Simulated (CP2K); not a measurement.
# HfHCl3O (SMILES Cl[Hf](Cl)(Cl)O): revPBE-D3(BJ)/TZV2P-MOLOPT-PBE-GTH (core potential)

What is the energy change on altering one bond length of HfHCl3O at revPBE-D3(BJ)/TZV2P-MOLOPT-PBE-GTH (core potential)? 

The results are computed with CP2K 2026.2.

## Step 1: The molecule

HfHCl3O has 6 atoms, charge 0, and is taken as a singlet. SMILES: `Cl[Hf](Cl)(Cl)O`. Geometry: relaxed at PBE0-D4/def2-TZVP.

Bond lengths: Cl1–Hf2 2.337 Å, Hf2–Cl3 2.337 Å, Hf2–Cl4 2.337 Å, Hf2–O5 1.881 Å, O5–H6 0.953 Å. Angles: Cl1–Hf2–Cl3 109.7°, Cl1–Hf2–Cl4 109.7°, Cl1–Hf2–O5 109.2°, Cl3–Hf2–Cl4 109.7°, Cl3–Hf2–O5 109.2°, Cl4–Hf2–O5 109.2°, Hf2–O5–H6 179.9°.

## Step 2: A single-point energy at revPBE-D3(BJ)/TZV2P-MOLOPT-PBE-GTH (core potential)

molecule.xyz reads:

```xyz
6

Cl     0.876760    -0.101050    -2.336560
Hf    -0.022850    -0.350510    -0.194310
Cl    -2.262380    -0.999350    -0.349730
Cl     1.185990    -1.965090     0.985740
O      0.084060     1.291990     0.717110
H      0.138420     2.124020     1.177740
```

run.inp reads:

```
&GLOBAL
    PROJECT run
    RUN_TYPE ENERGY
    PRINT_LEVEL MEDIUM
&END GLOBAL
&FORCE_EVAL
    METHOD QUICKSTEP
    &DFT
        BASIS_SET_FILE_NAME BASIS_MOLOPT_UZH
        POTENTIAL_FILE_NAME POTENTIAL_UZH
        &QS
            METHOD GPW
            EPS_DEFAULT 1.0E-10
        &END QS
        &MGRID
            CUTOFF 400
            REL_CUTOFF 50
            NGRIDS 4
        &END MGRID
        &POISSON
            PERIODIC NONE
            POISSON_SOLVER MULTIPOLE
        &END POISSON
        &SCF
            SCF_GUESS ATOMIC
            EPS_SCF 1.0E-06
            MAX_SCF 40
            &OT
                MINIMIZER DIIS
                PRECONDITIONER FULL_ALL
            &END OT
            &OUTER_SCF
                EPS_SCF 1.0E-06
                MAX_SCF 5
            &END OUTER_SCF
        &END SCF
        &XC
            &XC_FUNCTIONAL
                &PBE
                    PARAMETRIZATION REVPBE
                &END PBE
            &END XC_FUNCTIONAL
            &VDW_POTENTIAL
                POTENTIAL_TYPE PAIR_POTENTIAL
                &PAIR_POTENTIAL
                    TYPE DFTD3(BJ)
                    PARAMETER_FILE_NAME dftd3.dat
                    REFERENCE_FUNCTIONAL revPBE
                    R_CUTOFF 15
                &END PAIR_POTENTIAL
            &END VDW_POTENTIAL
        &END XC
        &PRINT
            &MOMENTS
                PERIODIC F
                REFERENCE COM
                MAX_MOMENT 1
            &END MOMENTS
            &MO_CUBES
                NLUMO 1
                NHOMO -1
                WRITE_CUBE F
            &END MO_CUBES
            &HIRSHFELD OFF
            &END HIRSHFELD
        &END PRINT
    &END DFT
    &SUBSYS
        &CELL
            ABC 10.4 11.1 10.5
            PERIODIC NONE
        &END CELL
        &TOPOLOGY
            COORD_FILE_NAME molecule.xyz
            COORD_FILE_FORMAT XYZ
            &CENTER_COORDINATES
            &END CENTER_COORDINATES
        &END TOPOLOGY
        &KIND Cl
            BASIS_SET TZV2P-MOLOPT-PBE-GTH-q7
            POTENTIAL GTH-PBE-q7
        &END KIND
        &KIND Hf
            BASIS_SET TZV2P-MOLOPT-PBE-GTH-q12
            POTENTIAL GTH-PBE-q12
        &END KIND
        &KIND O
            BASIS_SET TZV2P-MOLOPT-PBE-GTH-q6
            POTENTIAL GTH-PBE-q6
        &END KIND
        &KIND H
            BASIS_SET TZV2P-MOLOPT-PBE-GTH-q1
            POTENTIAL GTH-PBE-q1
        &END KIND
    &END SUBSYS
&END FORCE_EVAL
```

Run with:

```sh
$ OMP_NUM_THREADS=1 cp2k.psmp -i run.inp -o run.out
```

The log of the run, shortened:

```text
CP2K| version string:                                       CP2K version 2026.2
[...]
 GLOBAL| Method name                                                        CP2K
[...]
 GLOBAL| Run type                                                         ENERGY
[...]
 DFT| Spin restricted Kohn-Sham (RKS) calculation                            RKS
 DFT| Multiplicity                                                             1
[...]
 DFT| Charge                                                                   0
[...]
 FUNCTIONAL| PBE:
[...]
 QS| Method:                                                                 GPW
[...]
 QS| Density cutoff [a.u.]:                                                200.0
[...]
 QS| Relative density cutoff [a.u.]:                                        25.0
[...]
                             - Atoms:                                          6
[...]
                             - Spherical basis functions:                    172
[...]
 Number of electrons:                                                         40
[...]
     1 OT DIIS     0.15E+00    1.3     0.08752154      -108.4286250794 -1.08E+02
[...]
     3 OT DIIS     0.15E+00    1.3     0.00000081      -111.2347130496 -1.92E-10
  *** SCF run converged in     3 steps ***
[...]
  Overlap energy of the core charge distribution:               0.00000018048044
  Self energy of the core charge distribution:               -216.45644071667940
  Core Hamiltonian energy:                                     50.85601532415974
  Hartree energy:                                              73.16522690324486
  Exchange-correlation energy:                                -18.78617716399200
  Dispersion energy:                                           -0.01333757677355
  Total energy:                                              -111.23471304955991
[...]
                     Mulliken Population Analysis
 #  Atom  Element  Kind  Atomic population                           Net charge
       1     Cl       1          7.413923                             -0.413923
       2     Hf       2         10.367850                              1.632150
       3     Cl       1          7.411335                             -0.411335
       4     Cl       1          7.416230                             -0.416230
       5     O        3          6.546594                             -0.546594
       6     H        4          0.844068                              0.155932
 # Total charge                             40.000000                  0.000000
[...]
  Dipole moment [Debye]
    X=  0.1489213E+00 Y=  0.2489953E+01 Z=  0.1364925E+01  Total=      2.8434249
[...]
 HOMO - LUMO gap [eV] :    5.694763
 ENERGY| Total FORCE_EVAL ( QS ) energy [hartree]           -111.234713049559915
[...]
```

Run time: 59 s. Hardware: 1 thread of Arm Neoverse V2, shared host; peak memory 0.89 GiB.

## Step 3: The distorted shape

mol.inp reads:

```
&global
    project_name mol
    run_type ENERGY
    print_level MEDIUM
&end global
&force_eval
    method QS
    &dft
        basis_set_file_name BASIS_MOLOPT_UZH
        potential_file_name POTENTIAL_UZH
        &qs
            method GPW
            eps_default 1.0E-10
        &end qs
        &mgrid
            cutoff 400
            rel_cutoff 50
            ngrids 4
        &end mgrid
        &poisson
            periodic NONE
            poisson_solver MULTIPOLE
        &end poisson
        &scf
            scf_guess ATOMIC
            eps_scf 1.0E-06
            max_scf 30
            &ot
                minimizer DIIS
                preconditioner FULL_SINGLE_INVERSE
            &end ot
            &outer_scf
                eps_scf 1.0E-06
                max_scf 5
            &end outer_scf
        &end scf
        &xc
            &xc_functional
                &pbe
                    parametrization REVPBE
                &end pbe
            &end xc_functional
            &vdw_potential
                potential_type PAIR_POTENTIAL
                &pair_potential
                    type DFTD3(BJ)
                    parameter_file_name dftd3.dat
                    reference_functional revPBE
                    r_cutoff 15
                &end pair_potential
            &end vdw_potential
        &end xc
        &print
            &moments
                periodic F
                reference COM
                max_moment 1
            &end moments
            &mo_cubes
                nlumo 3
                nhomo -1
                write_cube F
            &end mo_cubes
            &hirshfeld OFF
            &end hirshfeld
        &end print
    &end dft
    &subsys
        &cell
            abc 10.4 11.1 10.8
            periodic NONE
        &end cell
        &coord
            UNIT bohr
            Cl     1.9118737    -0.1202357    -5.0227824
            Hf    -0.0431802    -0.6623679    -0.3671927
            Cl    -4.2752786    -1.8884978    -0.6608939
            Cl     2.2411963    -3.7134819     1.8627786
            O      0.1588504     2.4415073     1.3551415
            H      0.2615759     4.0138161     2.2256060
        &end coord
        &topology
            &center_coordinates
            &end center_coordinates
        &end topology
        &kind Cl
            basis_set TZV2P-MOLOPT-PBE-GTH-q7
            potential GTH-PBE-q7
        &end kind
        &kind Hf
            basis_set TZV2P-MOLOPT-PBE-GTH-q12
            potential GTH-PBE-q12
        &end kind
        &kind O
            basis_set TZV2P-MOLOPT-PBE-GTH-q6
            potential GTH-PBE-q6
        &end kind
        &kind H
            basis_set TZV2P-MOLOPT-PBE-GTH-q1
            potential GTH-PBE-q1
        &end kind
    &end subsys
&end force_eval
```

Run with:

```sh
$ OMP_NUM_THREADS=1 cp2k.psmp mol.inp > mol.out
```

The log of the run, shortened:

```text
CP2K| version string:                                       CP2K version 2026.2
[...]
 GLOBAL| Method name                                                        CP2K
[...]
 GLOBAL| Run type                                                         ENERGY
[...]
 DFT| Spin restricted Kohn-Sham (RKS) calculation                            RKS
 DFT| Multiplicity                                                             1
[...]
 DFT| Charge                                                                   0
[...]
 FUNCTIONAL| PBE:
[...]
 QS| Method:                                                                 GPW
[...]
 QS| Density cutoff [a.u.]:                                                200.0
[...]
 QS| Relative density cutoff [a.u.]:                                        25.0
[...]
                             - Atoms:                                          6
[...]
                             - Spherical basis functions:                    172
[...]
 Number of electrons:                                                         40
[...]
     1 OT DIIS     0.80E-01    1.4     0.10005549      -108.3580681507 -1.08E+02
[...]
    15 OT DIIS     0.80E-01    1.5     0.00000055      -111.2117156614 -9.34E-11
  *** SCF run converged in    15 steps ***
[...]
  Overlap energy of the core charge distribution:               0.00000017649741
  Self energy of the core charge distribution:               -216.45644071667940
  Core Hamiltonian energy:                                     50.65004602604264
  Hartree energy:                                              73.32612653957298
  Exchange-correlation energy:                                -18.71898549641815
  Dispersion energy:                                           -0.01246219037205
  Total energy:                                              -111.21171566135658
[...]
  Dipole moment [Debye]
    X= -0.6349956E+00 Y=  0.2200181E+01 Z=  0.3162675E+01  Total=      3.9046804
[...]
 HOMO - LUMO gap [eV] :    4.443742
 ENERGY| Total FORCE_EVAL ( QS ) energy [hartree]           -111.211715661356578
[...]
```

Wall time 68 s (1 thread of Arm Neoverse V2, shared host); peak memory 0.93 GiB.

## Step 4: Outcome

Level: revPBE-D3(BJ)/TZV2P-MOLOPT-PBE-GTH (core potential).

```
                                                           quantity          value
                                          first shape: total energy  -111.23471 Eh
                                         first shape: dipole moment         2.84 D
                                           first shape: HOMO energy       -7.88 eV
                                           first shape: LUMO energy       -2.18 eV
                                         first shape: HOMO–LUMO gap        5.69 eV
                                     first shape: dispersion energy  -35.02 kJ/mol
                                      distorted shape: total energy  -111.21172 Eh
                                     distorted shape: dipole moment         3.90 D
                                       distorted shape: HOMO energy       -7.18 eV
                                       distorted shape: LUMO energy       -2.74 eV
                                     distorted shape: HOMO–LUMO gap        4.44 eV
                                 distorted shape: dispersion energy  -32.72 kJ/mol
energy change with the Cl1–Hf2 bond stretched from 2.337 to 2.687 Å       0.626 eV
```

With the Cl1–Hf2 bond stretched from 2.337 to 2.687 Å the energy rises by 0.63 eV (60.4 kJ/mol). The first shape isn't relaxed at this level, so the change isn't measured from a minimum.
